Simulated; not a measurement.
# RPA@PBE0/6-311+G(d,p) run of C2H5B (SMILES BC=C)

What is the electronic atomisation energy of C2H5B at RPA@PBE0/6-311+G**? 

The calculation is run with an electronic-structure code.

50 further runs of the same task are left out: 50 set aside as unsound or not needed.

### Step 1. The structure to begin with

C2H5B has 8 atoms, charge 0, and is taken as a singlet. As SMILES, `BC=C`. Geometry: relaxed at PBE0-D4/def2-TZVP.

Bond lengths: B1–C2 1.534 Å, C2–C3 1.339 Å, B1–H4 1.199 Å, B1–H5 1.197 Å, C2–H6 1.089 Å, C3–H7 1.086 Å, C3–H8 1.087 Å. Angles: B1–C2–C3 120.5°, B1–C2–H6 121.7°, C3–C2–H6 117.7°, C2–B1–H4 118.7°, C2–B1–H5 122.0°, C2–C3–H7 120.6°, C2–C3–H8 123.0°, H4–B1–H5 119.3°, H7–C3–H8 116.4°.

### Step 2. A single-point energy at RPA@PBE0/6-311+G(d,p)

Contents of input.yaml:

```yaml
crystal:
  periodic: [false, false, false]
  atoms:
    - symbol: B
      position_ang: [-0.619200, 0.876300, -0.693900]
    - symbol: C
      position_ang: [0.322000, 0.273500, 0.357500]
    - symbol: C
      position_ang: [0.459500, -1.054300, 0.465500]
    - symbol: H
      position_ang: [-1.226400, 0.135900, -1.414800]
    - symbol: H
      position_ang: [-0.762800, 2.058300, -0.813400]
    - symbol: H
      position_ang: [0.897400, 0.899500, 1.037300]
    - symbol: H
      position_ang: [-0.092700, -1.722500, -0.189400]
    - symbol: H
      position_ang: [1.114300, -1.523800, 1.195500]
basis:
  gaussian:
    orbitals: 6-311+G_st__st_.json
correlation:
  method: rpa
  frozen_orbitals: {B: 1, C: 1, H: 0}
hamiltonian:
  xc: {name: PBE0}
accuracy: high
```

The basis set 6-311+G** is read from a file made from the Basis Set Exchange's data (not shown).

Launch:

```bash
$ dft run input.yaml --threads 1 --pin off --max-ram 3480MiB --events-out events.jsonl --progress --plain --runs-dir runs
```

The program printed:

```text
Warning: RAYON_NUM_THREADS=1 ignored (pool sized by the plan → 1); use --threads N
Functional definition: PBE0
  name "PBE0"
  parameter a = 0.25
  parameter kappa = 0.804
  parameter beta = 0.06672455060314922
  exchange = (1 - a)*pbe_x(kappa = kappa, mu = beta*pi^2/3) + a*exact_x
  correlation = pbe_c(beta = beta)
1914 factors; integrals over basis functions are off by at most 3.6e-9 eV
mean field evaluation 1: about -2821.6560 eV, gradient 4.7e1 eV
mean field evaluation 2: about -2821.6536 eV, gradient 4.7e1 eV
mean field evaluation 4: about -2827.3384 eV, gradient 4.4e0 eV
mean field evaluation 8: about -2827.3881 eV, gradient 1.7e-1 eV
mean field evaluation 16: about -2827.3882 eV, gradient 9.9e-7 eV
mean field -2827.38822469 eV, -103.9046007848 hartree, gradient 5.5e-8 eV, S^2 0.000000; 0 other end points of the search recorded, 0 dependent functions left out
3 core orbitals not correlated: weight in the atoms' cores, before any rotation towards them, 1.000 or more for the frozen orbitals, at most 0.000 for the correlated occupied ones
reference -2811.01711907 eV, -103.3029737499 hartree; 8, 8 occupied and 85, 85 virtual orbitals, 1914 factors
Total energy: -2826.92618934 eV, -103.8876212987 hartree
```

It took 9.9 s on 1 thread of Arm Neoverse V1, shared host; peak memory 0.35 GiB.

### Step 3. The B atom

Contents of in.yaml:

```yaml
crystal:
  periodic: [false, false, false]
  atoms:
    - {symbol: B, position_ang: [0.000000, 0.000000, 0.000000]}
basis:
  gaussian: {orbitals: 6-311+G_st__st_.json}
magnetization: {spin_polarized: true, initial_magnetization: 1}
accuracy: high
hamiltonian: {xc: pbe0}
correlation: {method: rpa, frozen_orbitals: {B: 1}}
```

The basis set 6-311+G** is read from a file made from the Basis Set Exchange's data (not shown).

Launch:

```bash
$ dft run in.yaml --threads 1 --pin off --max-ram 3480MiB --events-out events.jsonl --progress --plain --runs-dir runs
```

The program printed:

```text
Warning: RAYON_NUM_THREADS=1 ignored (pool sized by the plan → 1); use --threads N
[... 7 set-up lines as earlier in the session ...]
166 factors; integrals over basis functions are off by at most 7.6e-9 eV
mean field evaluation 1: about -669.7711 eV, gradient 3.0e0 eV
mean field evaluation 2: about -669.7703 eV, gradient 3.0e0 eV
mean field evaluation 4: about -669.8540 eV, gradient 1.9e-1 eV
mean field evaluation 8: about -669.8543 eV, gradient 1.9e-4 eV
mean field evaluation 16: about -669.8543 eV, gradient 2.0e-8 eV
mean field -669.85428401 eV, -24.6166908937 hartree, gradient 2.0e-8 eV, S^2 0.752911; 0 other end points of the search recorded, 0 dependent functions left out
1 core orbitals not correlated: weight in the atoms' cores, before any rotation towards them, 1.000 or more for the frozen orbitals, at most 0.000 for the correlated occupied ones
reference -667.46271141 eV, -24.5288022219 hartree; 2, 1 occupied and 19, 20 virtual orbitals, 166 factors
Total energy: -669.99071669 eV, -24.6217047024 hartree
```

It took 0.48 s on 1 thread of Arm Neoverse V1, shared host.

### Step 4. The C atom, same level

Contents of in.yaml:

```yaml
crystal:
  periodic: [false, false, false]
  atoms:
    - {symbol: C, position_ang: [0.000000, 0.000000, 0.000000]}
basis:
  gaussian:
    orbitals: 6-311+G_st__st_.json
accuracy: high
magnetization:
  spin_polarized: true
  initial_magnetization: 2
correlation:
  method: rpa
  frozen_orbitals: {C: 1}
hamiltonian:
  xc: pbe0
```

The basis set 6-311+G** is read from a file made from the Basis Set Exchange's data (not shown).

Run the same way, it converges to -37.80697 Eh (log not shown).

### Step 5. The H atom

Contents of input.yaml:

```yaml
crystal:
  periodic: [false, false, false]
  atoms:
    - {symbol: H, position_ang: [0.000000, 0.000000, 0.000000]}
basis:
  gaussian: {orbitals: 6-311+G_st__st_.json}
magnetization: {spin_polarized: true, initial_magnetization: 1}
hamiltonian: {xc: pbe0}
correlation: {method: rpa, frozen_orbitals: {H: 0}}
accuracy: high
```

The basis set 6-311+G** is read from a file made from the Basis Set Exchange's data (not shown).

Run the same way, it converges to -0.51253 Eh (log not shown).

### Step 6. What came out

Level: RPA@PBE0/6-311+G**, 3 core orbitals frozen.

| quantity | value |
| --- | --- |
| molecule: total energy | -103.88762 Eh |
| molecule: RPA correlation energy (valence) | -584.6 mEh |
| B atom: total energy | -24.62170 Eh |
| B atom: RPA correlation energy (valence) | -92.9 mEh |
| B atom: ⟨S²⟩ of the reference determinant | 0.753 |
| C atom: total energy | -37.80697 Eh |
| C atom: RPA correlation energy (valence) | -119.5 mEh |
| C atom: ⟨S²⟩ of the reference determinant | 2.003 |
| H atom: total energy | -0.51253 Eh |
| H atom: RPA correlation energy | -12.9 mEh |
| H atom: ⟨S²⟩ of the reference determinant | 0.750 |
| electronic atomisation energy | 29.642 eV |

In words: Taking the molecule apart into free atoms costs 29.64 eV (2860 kJ/mol), before zero-point energy and without spin-orbit coupling.
